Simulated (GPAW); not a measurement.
Crystal: MoI.

```xyz
2
Lattice="0.0000 3.1789 3.1789 3.1789 0.0000 3.1789 3.1789 3.1789 0.0000" Properties=species:S:1:pos:R:3 pbc="T T T"
Mo    0.0000    0.0000    0.0000
I     4.7683    4.7683    4.7683
```

The cell was built by a generator and needn't be a form met in nature.

- Program: GPAW 26.7.0
- Task: relaxation of cell and atoms
- Functional: PBE
- Potentials or basis: GPAW PAW data sets (gpaw-data 1.2.1)
- Cutoff: 600 eV
- Basis: pw
- k mesh: 7 × 7 × 7
- Occupations: fermi-dirac, width 0.05 eV
- Spin: no spin polarisation
- Hubbard terms: Mo d U = 6 eV

At the start: pressure 5.0 GPa; volume 32.12 Å³/atom.

Q: How do energy, volume and symmetry change on relaxing?

A: Over 4 steps the energy falls by 59.3 meV/atom and the volume is 36.41 Å³/atom (+13.3 %); space group F-43m (No. 216, to 0.05 Å).

Step by step:
| step | energy change (eV) | largest force (eV/Å) | pressure (GPa) | volume (Å³) |
| --- | --- | --- | --- | --- |
| 1 | 0.0000 | 0.0000 | 5.04 | 64.25 |
| 2 | -0.0384 | 0.0000 | 3.92 | 65.65 |
| 3 | -0.1152 | 0.0000 | 0.69 | 71.39 |
| 4 | -0.1187 | 0.0000 | 0.02 | 72.82 |

Final structure:
```
Mo I
1.0
     0.00000    3.31435    3.31435
     3.31435    0.00000    3.31435
     3.31435    3.31435    0.00000
Mo I
1 1
Direct
  0.00000 0.00000 0.00000
  0.75000 0.75000 0.75000
```

Caveat: the real-space grid changes only in steps as the cell moves; an odd number of electrons without spin polarisation forces a metal; a magnetic or distorted state may lie lower; U without spin polarisation on a metal has little footing.

Timing: the PBE+U cell relaxation behind this (2 atoms in its input) took 92 s of wall time on one thread of Arm Neoverse V1. The host was shared with other jobs.
